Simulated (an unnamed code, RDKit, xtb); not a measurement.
# C2H8O2SSi: ranking a sample of isomers, part 2 of 2

A sample of isomers of C2H8O2SSi is drawn. Aim: find which of them has the lowest free energy at 298.15 K, then its properties. The sample is small against all isomers, and the most stable one of this formula need not be in it.

xtb, the unnamed code and PySCF; isolated molecules. The steps go on from the part before.

### 10 c102c at MP2/def2-TZVPP

File input.yaml:

```yaml
crystal:
  periodic: [false, false, false]
  atoms:
    - {symbol: C, position_ang: [-0.172417, -1.989735, 0.367990]}
    - {symbol: C, position_ang: [1.046924, 2.043067, 1.371946]}
    - {symbol: O, position_ang: [0.277160, -0.968074, -0.500215]}
    - {symbol: O, position_ang: [2.908177, -1.458138, -0.685367]}
    - {symbol: S, position_ang: [2.188466, 0.602752, 1.482936]}
    - {symbol: Si, position_ang: [1.772403, -0.273295, -0.435987]}
    - {symbol: H, position_ang: [0.329612, -2.948116, 0.150204]}
    - {symbol: H, position_ang: [-1.255849, -2.119784, 0.223884]}
    - {symbol: H, position_ang: [0.015400, -1.731508, 1.425737]}
    - {symbol: H, position_ang: [1.744960, 0.776047, -1.481389]}
    - {symbol: H, position_ang: [3.824916, -1.254837, -0.466011]}
    - {symbol: H, position_ang: [0.006764, 1.710392, 1.252540]}
    - {symbol: H, position_ang: [1.322903, 2.704171, 0.538086]}
    - {symbol: H, position_ang: [1.141362, 2.598110, 2.314603]}
basis:
  gaussian:
    orbitals: def2-TZVPP
correlation:
  method: mp2
  frozen_orbitals: {O: 1, H: 0, Si: 5, S: 5, C: 1}
```

On the command line:

```
$ dft run input.yaml --threads 4 --pin off --max-ram 7830MiB --events-out events.jsonl --progress --plain --runs-dir runs
```

Log:

```text
Warning: RAYON_NUM_THREADS=4 ignored (pool sized by the plan → 4); use --threads N
Functional definition: HF
  name "HF"
  exchange = exact_x
  correlation = 0
1882 factors; integrals over basis functions are off by at most 1.2e-3 eV
mean field evaluation 1: about -24942.9328 eV, gradient 4.8e1 eV
mean field evaluation 2: about -24943.3177 eV, gradient 4.9e1 eV
mean field evaluation 4: about -24948.0875 eV, gradient 4.6e0 eV
mean field evaluation 8: about -24948.1712 eV, gradient 3.1e-1 eV
mean field -24948.17168847 eV, -916.8283990733 hartree, gradient 7.1e-6 eV, S^2 0.000000; 0 other end points of the search recorded, 0 dependent functions left out
14 core orbitals not correlated: weight in the atoms' cores, before any rotation towards them, 1.000 or more for the frozen orbitals, at most 0.000 for the correlated occupied ones
reference -24948.17168847 eV, -916.8283990733 hartree; 19, 19 occupied and 287, 287 virtual orbitals, 1882 factors
second order -30.61651607 eV of doubles, -0.00000000 eV of singles
Total energy: -24978.78820455 eV, -917.9535352863 hartree
```

It took 7.2 s on 4 threads of Arm Neoverse V1, shared host; peak memory 0.98 GiB.

### 11 c041b at CCSD(T)/def2-SVP

File input.yaml:

```yaml
basis:
  gaussian:
    orbitals: def2-SVP
crystal:
  periodic: [false, false, false]
  atoms:
    - symbol: C
      position_ang: [-1.156987, -1.680945, -0.406844]
    - symbol: C
      position_ang: [-1.324243, -1.368977, -1.894417]
    - symbol: O
      position_ang: [0.515145, -1.857043, 1.872480]
    - symbol: O
      position_ang: [0.907386, 0.299836, 0.295453]
    - symbol: S
      position_ang: [-1.037677, 0.396252, -2.355983]
    - symbol: Si
      position_ang: [0.550561, -1.323456, 0.299650]
    - symbol: H
      position_ang: [1.270630, -1.631616, 2.427447]
    - symbol: H
      position_ang: [1.571285, -2.080168, -0.488346]
    - symbol: H
      position_ang: [0.593588, 0.746761, -0.508748]
    - symbol: H
      position_ang: [-1.904689, -1.127492, 0.188392]
    - symbol: H
      position_ang: [-1.370338, -2.752931, -0.240878]
    - symbol: H
      position_ang: [-2.318664, -1.655905, -2.267348]
    - symbol: H
      position_ang: [-0.585907, -1.917253, -2.501594]
    - symbol: H
      position_ang: [-2.008931, 0.918334, -1.570099]
correlation:
  method: ccsd_t
  frozen_orbitals: {O: 1, H: 0, Si: 5, S: 5, C: 1}
```

On the command line:

```
$ dft run input.yaml --threads 4 --pin off --max-ram 7830MiB --events-out events.jsonl --progress --plain --runs-dir runs
```

Log, cut to the lines that bear on the results:

```text
Warning: RAYON_NUM_THREADS=4 ignored (pool sized by the plan → 4); use --threads N
Functional definition: HF
  name "HF"
[...]
1293 factors; integrals over basis functions are off by at most 1.2e-3 eV
[...]
mean field -24933.46577195 eV, -916.2879666090 hartree, gradient 2.5e-6 eV, S^2 0.000000; 0 other end points of the search recorded, 0 dependent functions left out
14 core orbitals not correlated: weight in the atoms' cores, before any rotation towards them, 1.000 or more for the frozen orbitals, at most 0.000 for the correlated occupied ones
reference -24933.46577195 eV, -916.2879666090 hartree; 19, 19 occupied and 99, 99 virtual orbitals, 1293 factors
second order -24.23267435 eV of doubles, -0.00000000 eV of singles
cycle   1  -25.14556978 eV  change   -9.1e-1 eV  update   1.1e-1
[...]
cycle   8  -25.88016757 eV  change    4.4e-5 eV  update   3.6e-5
perturbative correction -0.67933880 eV, -0.0249652403 hartree
Total energy: -24960.02527831 eV, -917.2640104652 hartree
```

Wall time 17 s (4 threads of Arm Neoverse V1, shared host); peak memory 0.89 GiB.

### 12 Putting it together

Energies in kcal/mol from c102c; G adds the thermal terms to the CCSD(T)/def2-SVP + MP2/def2-TZVPP - MP2/def2-SVP energy. The columns left of the relaxed level are at the tight-binding geometries.

```csv
label,SMILES,spin,GFN2-xTB,HF/STO-3G,r2SCAN-D4/def2-SVP,B3LYP-D3(BJ)/def2-SVP,HF/def2-SVP,MP2/def2-SVP,CCSD(T)/def2-SVP + MP2/def2-TZVPP - MP2/def2-SVP,G,share at equilibrium,T1
c102c,CO[Si@H](O)SC,singlet,0.0,0.0,0.0,0.0,0.0,0.0,0.0,0.0,83.7 %,0.011
c041b,O[SiH](O)CCS,singlet,11.0,10.4,1.7,2.4,5.3,-0.1,1.3,1.0,15.5 %,0.010
c396c,CSC[SiH](O)O,singlet,15.8,9.0,6.1,4.9,9.3,3.7,3.1,2.7,0.8 %,0.011
```

Lowest found: c102c, `CO[Si@H](O)SC`, a singlet. Bond lengths: C1–O3 1.414 Å, C2–S5 1.841 Å, O3–Si6 1.650 Å, O4–Si6 1.660 Å, S5–Si6 2.150 Å, C1–H7 1.104 Å, C1–H8 1.101 Å, C1–H9 1.105 Å, Si6–H10 1.481 Å, O4–H11 0.964 Å, C2–H12 1.099 Å, C2–H13 1.099 Å, C2–H14 1.098 Å. Some angles: C1–O3–Si6 124.6°, C2–S5–Si6 98.3°, O3–Si6–O4 108.3°, O3–Si6–S5 112.4°, O4–Si6–S5 107.0°, O3–C1–H7 111.2°, O3–C1–H8 108.5°, O3–C1–H9 111.4°, S5–C2–H12 110.9°, S5–C2–H13 111.1°.

```xyz
14

C    -0.1724   -1.9897    0.3680
C     1.0469    2.0431    1.3719
O     0.2772   -0.9681   -0.5002
O     2.9082   -1.4581   -0.6854
S     2.1885    0.6028    1.4829
Si    1.7724   -0.2733   -0.4360
H     0.3296   -2.9481    0.1502
H    -1.2558   -2.1198    0.2239
H     0.0154   -1.7315    1.4257
H     1.7450    0.7760   -1.4814
H     3.8249   -1.2548   -0.4660
H     0.0068    1.7104    1.2525
H     1.3229    2.7042    0.5381
H     1.1414    2.5981    2.3146
```

### 13 Summary of results

The summary covers parts 1 to 2.

```
                                 quantity                                                                     value
                   lowest structure found                                                    CO[Si@H](O)SC, singlet
                            next finalist                           O[SiH](O)CCS, singlet, 1.0 kcal/mol higher in G
share at equilibrium, among the finalists                                                                    83.7 %
                                   funnel  20 starts, 19 minima at GFN2-xTB, 10 screening runs, 3 relaxed, 3 ranked
```

**Reading.** The search ends on `CO[Si@H](O)SC`. Its margin of 1.0 kcal/mol is inside the likely error of CCSD(T)/def2-SVP + MP2/def2-TZVPP - MP2/def2-SVP with harmonic terms (about 1.5 kcal/mol), so the order of the first two is not settled. GFN2-xTB, HF/STO-3G, r2SCAN-D4/def2-SVP, B3LYP-D3(BJ)/def2-SVP and HF/def2-SVP already put its bonding pattern lowest among the structures in one piece; MP2/def2-SVP favours the singlet O[SiH](O)CCS. 8 minima inside the window were never screened. The search is not exhaustive (a finite list of starts, one conformer a finalist), so a lower isomer can't be ruled out. Only 5 drawn patterns were tried, so whole families of isomers are missing, and the result ranks this sample alone.
